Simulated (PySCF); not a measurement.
# C₇H₃N: runs on many settings

Aim: see how C₇H₃N (`C=C=C=CC#CC#N`) answers to the choice of functional, basis, grid and SCF options, and what happens with inputs that are wrong on purpose.

Programs: PySCF 2.14.0, with density-fitted response routines of our own. Each step states its level of theory. These are calculated values for one molecule, in the gas phase or a continuum, unless marked as measured. Atoms count from 0, in the outputs and in this text.

## 1. Starting geometry

11 atoms, charge 0, multiplicity 1; geometry from: GFN2-xTB.

Bonds of the start (Å): C0–C1 1.31, C1–C2 1.25, C2–C3 1.33, C3–C4 1.39, C4–C5 1.22, C5–C6 1.36, C6–N7 1.15, C0–H8 1.08, C0–H9 1.08, C3–H10 1.08.

## 2. Shielding tensors: PBE0/pcSseg-1

Job settings and geometry (Å):

```
{"job": {"kind": "nmr", "xc": "PBE0", "basis": "pcSseg-1"}, "charge": 0, "multiplicity": 1}
C      3.153739    -0.529459    -0.095787
C      1.975350     0.043260    -0.097898
C      0.854908     0.604787    -0.102994
C     -0.335852     1.187010    -0.111935
C     -1.522635     0.458771    -0.088345
C     -2.564658    -0.166866    -0.069695
C     -3.729272    -0.861097    -0.052244
N     -4.717900    -1.450710    -0.038540
H      3.254012    -1.602294    -0.072299
H      4.061389     0.051613    -0.117646
H     -0.423657     2.267656    -0.138660
```

With the program's defaults for keys left out, this is: GIAO PBE0/pcSseg-1 NMR shielding, non-relativistic, gas phase.

Started as:

```console
$ OMP_NUM_THREADS=1 python probes_run.py task.json out
```

This one command runs all jobs of the session in turn.

The log of the run:

```text
coarse grid: 10528 points
cycle   1  E = -322.5955792123  dE =  1.460e+00  |g| = 4.094e-01  |ddm| = 3.957e+00
cycle   2  E = -322.4670803892  dE =  1.285e-01  |g| = 8.470e-01  |ddm| = 1.418e+00
cycle   3  E = -322.6355370785  dE = -1.685e-01  |g| = 1.264e-01  |ddm| = 9.058e-01
cycle   4  E = -322.6392424852  dE = -3.705e-03  |g| = 5.202e-02  |ddm| = 1.640e-01
cycle   5  E = -322.6398074211  dE = -5.649e-04  |g| = 3.140e-02  |ddm| = 6.293e-02
cycle   6  E = -322.6400504287  dE = -2.430e-04  |g| = 7.664e-03  |ddm| = 2.623e-02
cycle   7  E = -322.6400634854  dE = -1.306e-05  |g| = 2.029e-03  |ddm| = 6.726e-03
cycle   8  E = -322.6400644438  dE = -9.584e-07  |g| = 7.186e-04  |ddm| = 2.224e-03
final grid: 105568 points
cycle   9  E = -322.6898847763  dE = -2.103e-05  |g| = 4.902e-03  |ddm| = 1.010e-01
cycle  10  E = -322.6898830220  dE =  1.754e-06  |g| = 5.763e-03  |ddm| = 1.036e-02
cycle  11  E = -322.6898894547  dE = -6.433e-06  |g| = 2.412e-03  |ddm| = 5.724e-03
cycle  12  E = -322.6898908532  dE = -1.399e-06  |g| = 3.063e-04  |ddm| = 2.020e-03
cycle  13  E = -322.6898908718  dE = -1.862e-08  |g| = 1.425e-04  |ddm| = 3.644e-04
cycle  14  E = -322.6898908764  dE = -4.547e-09  |g| = 4.730e-05  |ddm| = 1.333e-04
cycle  15  E = -322.6898908768  dE = -4.069e-10  |g| = 2.260e-05  |ddm| = 5.329e-05
converged SCF energy = -322.6898908768

GIAO shielding tensors (ppm)
atom      isotropic    diamagn.    paramagn.     s11        s22        s33       span
  0 C       72.450     265.613    -193.164      1.710     43.441    172.198    170.488
  1 C        8.417     256.909    -248.492    -29.301     12.424     42.129     71.430
  2 C      -14.102     253.075    -267.178    -48.488    -22.509     28.690     77.178
  3 C       92.827     265.781    -172.954     36.262     78.557    163.662    127.400
  4 C      105.370     255.438    -150.068      0.956     11.458    303.695    302.738
  5 C      107.606     244.593    -136.987     52.635     67.727    202.455    149.820
  6 C       75.172     266.439    -191.267    -32.447    -32.435    290.397    322.844
  7 N      -56.195     342.090    -398.285   -222.413   -221.183    275.012    497.425
  8 H       25.615      31.968      -6.353     24.244     24.719     27.884      3.640
  9 H       25.619      27.657      -2.037     24.291     24.643     27.924      3.633
 10 H       25.759      27.980      -2.220     21.878     26.483     28.917      7.039
```

Wall time 15 s (1 thread of Intel Xeon Platinum 8488C, shared host); peak memory 0.71 GiB.

The references, computed at this level on geometries of the same kind, shield at (ppm): 1H TMS 31.72, 13C TMS 186.9, 15N NH3 267.7. Their shielding less the atom's gives the shift. The references are single molecules in the gas phase, so shifts against H2O, NH3, PH3, H3PO4 or CFCl3 are not on the usual liquid scales and can be off by tens of ppm. Atoms listed in one row are averaged.

| atoms | environment | σ (ppm) | δ (ppm) | δ scaled to CDCl3 |
| --- | --- | --- | --- | --- |
| C2 | inner carbon of a cumulene | -14.1 | 201.0 | 194.3 |
| C1 | inner carbon of a cumulene | 8.4 | 178.5 | 172.3 |
| C0 | terminal carbon of a cumulated C=C=C unit | 72.4 | 114.5 | 109.8 |
| C6 | nitrile carbon | 75.2 | 111.8 | 107.2 |
| C3 | terminal carbon of a cumulated C=C=C unit | 92.8 | 94.1 | 89.9 |
| C4 | alkyne carbon | 105.4 | 81.6 | 77.7 |
| C5 | alkyne carbon | 107.6 | 79.3 | 75.5 |
| H8, H9 | hydrogen on a terminal carbon of a cumulated C=C=C unit | 25.62 | 6.10 | 5.86 |
| H10 | hydrogen on a terminal carbon of a cumulated C=C=C unit | 25.76 | 5.96 | 5.72 |
| N7 | nitrile nitrogen | -56.2 | 323.9 | – |

The scaled column applies a straight-line fit of computed shieldings to shifts measured in CDCl3 (root-mean-square error 0.16 ppm for H, 1.9 ppm for C).

The run also stored atomic charges by several schemes (e):

| atoms | Mulliken | IAO | Hirshfeld | ESP fit |
| --- | --- | --- | --- | --- |
| C0 | -0.14 | -0.29 | -0.06 | -0.41 |
| C1 | -0.15 | 0.00 | -0.01 | 0.06 |
| C2 | 0.13 | 0.01 | -0.01 | 0.03 |
| C3 | -0.29 | -0.19 | -0.03 | -0.33 |
| C4 | 0.24 | 0.05 | 0.01 | 0.31 |
| C5 | 0.03 | -0.08 | -0.03 | -0.46 |
| C6 | -0.09 | 0.14 | 0.08 | 0.60 |
| N7 | -0.22 | -0.21 | -0.19 | -0.47 |

Mayer bond orders: C0–C1 2.01, C1–C2 1.74, C2–C3 1.71, C3–C4 1.25, C4–C5 2.00, C5–C6 1.15, C6–N7 2.87.

## 3. TDDFT and polarisability: PBE0/def2-SVPD

The job, as its differences from that of step 2:

```diff
@@ -1,2 +1,2 @@
-{"job": {"kind": "nmr", "xc": "PBE0", "basis": "pcSseg-1"}, "charge": 0, "multiplicity": 1}
+{"job": {"kind": "uv", "xc": "PBE0", "basis": "def2-SVPD", "nstates": 6, "ntriplets": 2}, "charge": 0, "multiplicity": 1}
 C      3.153739    -0.529459    -0.095787
```

Method: TDDFT PBE0/def2-SVPD, vertical, gas phase, core orbitals frozen in the response.

The log of the run:

```text
coarse grid: 10528 points
cycle   1  E = -322.4085067008  dE =  1.398e+00  |g| = 3.931e-01  |ddm| = 2.456e+01
cycle   2  E = -322.2828512563  dE =  1.257e-01  |g| = 8.261e-01  |ddm| = 6.039e+00
cycle   3  E = -322.4464886866  dE = -1.636e-01  |g| = 1.169e-01  |ddm| = 1.500e+00
cycle   4  E = -322.4496694704  dE = -3.181e-03  |g| = 5.295e-02  |ddm| = 7.145e-01
cycle   5  E = -322.4502961353  dE = -6.267e-04  |g| = 3.049e-02  |ddm| = 1.319e-01
cycle   6  E = -322.4505293566  dE = -2.332e-04  |g| = 7.350e-03  |ddm| = 6.652e-02
cycle   7  E = -322.4505417389  dE = -1.238e-05  |g| = 1.943e-03  |ddm| = 2.562e-02
cycle   8  E = -322.4505426618  dE = -9.229e-07  |g| = 6.422e-04  |ddm| = 6.082e-03
final grid: 105568 points
cycle   9  E = -322.4997188050  dE = -1.950e-05  |g| = 4.594e-03  |ddm| = 1.937e-01
cycle  10  E = -322.4997169525  dE =  1.853e-06  |g| = 5.595e-03  |ddm| = 5.928e-02
cycle  11  E = -322.4997231284  dE = -6.176e-06  |g| = 2.344e-03  |ddm| = 1.726e-02
cycle  12  E = -322.4997244708  dE = -1.342e-06  |g| = 2.773e-04  |ddm| = 4.616e-03
cycle  13  E = -322.4997244872  dE = -1.641e-08  |g| = 1.291e-04  |ddm| = 9.164e-04
cycle  14  E = -322.4997244910  dE = -3.835e-09  |g| = 4.355e-05  |ddm| = 3.051e-04
cycle  15  E = -322.4997244913  dE = -3.475e-10  |g| = 2.230e-05  |ddm| = 2.140e-04
converged SCF energy = -322.4997244913

Static polarisability (au): isotropic 117.178, principal 48.115 74.829 228.591

Singlet excitations
state   eV       nm        f      main configurations
  1   3.7173    333.5   0.00003   H-1->L 0.89, H-2->L 0.10
  2   4.1107    301.6   0.64808   H->L 0.88
  3   4.1182    301.1   0.00231   H-2->L 0.84, H-1->L 0.10
  4   4.4904    276.1   0.00001   H->L+1 0.94
  5   5.4818    226.2   0.19123   H-3->L 0.76, H-2->L+1 0.14
  6   5.8381    212.4   0.10624   H->L+2 0.61, H-2->L+1 0.24

Triplet excitations (Tamm-Dancoff, eV): 2.0570 3.3953
```

Wall time 18 s (1 thread of Intel Xeon Platinum 8488C, shared host); peak memory 0.77 GiB.

Frontier orbitals and where they lie:

| orbital | eV | atoms |
| --- | --- | --- |
| HOMO−3 | -9.43 | C4 18 %, C1 16 %, N7 15 % |
| HOMO−2 | -8.63 | C4 22 %, C5 19 %, N7 16 % |
| HOMO−1 | -8.46 | C2 29 %, C1 27 %, C4 10 % |
| HOMO | -7.35 | C0 17 %, C5 16 %, C3 15 % |
| LUMO | -3.12 | C0 21 %, C2 16 %, C3 14 % |
| LUMO+1 | -1.39 | C4 23 %, N7 22 %, C5 19 % |
| LUMO+2 | -0.25 | N7 20 %, C4 17 %, C6 17 % |

With each of the 6 states as a Gaussian band of 0.4 eV half-width at 1/e, the curve within the window shown has maxima at 302 nm (ε 26,000), 222 nm (ε 10,000) L/(mol cm). Beyond the last state computed it falls off for lack of states. The curve at chosen wavelengths:

| nm | ε (L/mol/cm) |
| --- | --- |
| 202 | 2976 |
| 210 | 6723 |
| 218 | 9676 |
| 225 | 9904 |
| 233 | 7407 |
| 241 | 4053 |
| 249 | 1878 |
| 257 | 1618 |
| 264 | 3249 |
| 272 | 7564 |
| 280 | 14037 |
| 288 | 20795 |
| 296 | 25351 |
| 303 | 26277 |
| 311 | 23923 |
| 319 | 19248 |
| 327 | 13939 |
| 335 | 9229 |
| 342 | 6042 |
| 350 | 3501 |
| 358 | 1919 |
| 366 | 1004 |
| 374 | 505 |
| 381 | 269 |
| 389 | 128 |
| 397 | 59 |

Further results of this job:

| property | computed |
| --- | --- |
| dipole moment (D) | 5.75 |
| polarisability (Å³) | 17.36 |
| HOMO–LUMO gap (eV) | 4.23 |
| −ε(HOMO) (eV) | 7.35 |

## 4. NMR shieldings: LDA/6-31G*

The job, as its differences from that of step 3:

```diff
@@ -1,2 +1,2 @@
-{"job": {"kind": "uv", "xc": "PBE0", "basis": "def2-SVPD", "nstates": 6, "ntriplets": 2}, "charge": 0, "multiplicity": 1}
+{"job": {"kind": "nmr", "xc": "LDA", "basis": "6-31G*", "pop": false, "scf": {"diis": false, "max_cycle": 68}}, "charge": 0, "multiplicity": 1}
 C      3.153739    -0.529459    -0.095787
```

Method: GIAO LDA/6-31G* NMR shielding, non-relativistic, gas phase.

The log of the run:

```text
final grid: 105568 points
cycle   1  E = -320.1234180876  dE =  1.221e+00  |g| = 5.061e-01  |ddm| = 6.951e+00
cycle   2  E = -319.9390198823  dE =  1.844e-01  |g| = 9.922e-01  |ddm| = 3.437e+00
cycle   3  E = -318.3745360421  dE =  1.564e+00  |g| = 2.570e+00  |ddm| = 5.076e+00
cycle   4  E = -295.0854197780  dE =  2.329e+01  |g| = 7.260e+00  |ddm| = 2.211e+01
cycle   5  E = -215.5734524272  dE =  7.951e+01  |g| = 1.132e+01  |ddm| = 5.197e+01
cycle   6  E = -160.1291043883  dE =  5.544e+01  |g| = 1.429e+01  |ddm| = 8.399e+01
cycle   7  E = -10.0691179263  dE =  1.501e+02  |g| = 1.592e+01  |ddm| = 3.245e+02
cycle   8  E = -87.8672921888  dE = -7.780e+01  |g| = 1.390e+01  |ddm| = 3.625e+02
cycle   9  E = 34.6547548668  dE =  1.225e+02  |g| = 1.625e+01  |ddm| = 1.914e+02
cycle  10  E = -18.1080077781  dE = -5.276e+01  |g| = 1.269e+01  |ddm| = 2.177e+02
[... 48 cycles left out ...]
cycle  59  E = 25.1017610517  dE = -1.573e+01  |g| = 1.679e+01  |ddm| = 2.318e+02
cycle  60  E = 40.8357593078  dE =  1.573e+01  |g| = 1.527e+01  |ddm| = 2.318e+02
cycle  61  E = 25.1017610518  dE = -1.573e+01  |g| = 1.679e+01  |ddm| = 2.318e+02
cycle  62  E = 40.8357593078  dE =  1.573e+01  |g| = 1.527e+01  |ddm| = 2.318e+02
cycle  63  E = 25.1017610518  dE = -1.573e+01  |g| = 1.679e+01  |ddm| = 2.318e+02
cycle  64  E = 40.8357593078  dE =  1.573e+01  |g| = 1.527e+01  |ddm| = 2.318e+02
cycle  65  E = 25.1017610518  dE = -1.573e+01  |g| = 1.679e+01  |ddm| = 2.318e+02
cycle  66  E = 40.8357593078  dE =  1.573e+01  |g| = 1.527e+01  |ddm| = 2.318e+02
cycle  67  E = 25.1017610518  dE = -1.573e+01  |g| = 1.679e+01  |ddm| = 2.318e+02
cycle  68  E = 40.8357593078  dE =  1.573e+01  |g| = 1.527e+01  |ddm| = 2.318e+02
SCF not converged, last energy = 40.8357593078
```

Run time: 31 s. Hardware: 1 thread of Intel Xeon Platinum 8488C, shared host.

Diagnosis: The SCF swings between two densities 15.73 Eh apart: plain iteration without DIIS overshoots. The remedy is to turn DIIS on. Numbers printed on the way are no properties of the molecule.

[end of part 1 of 2]
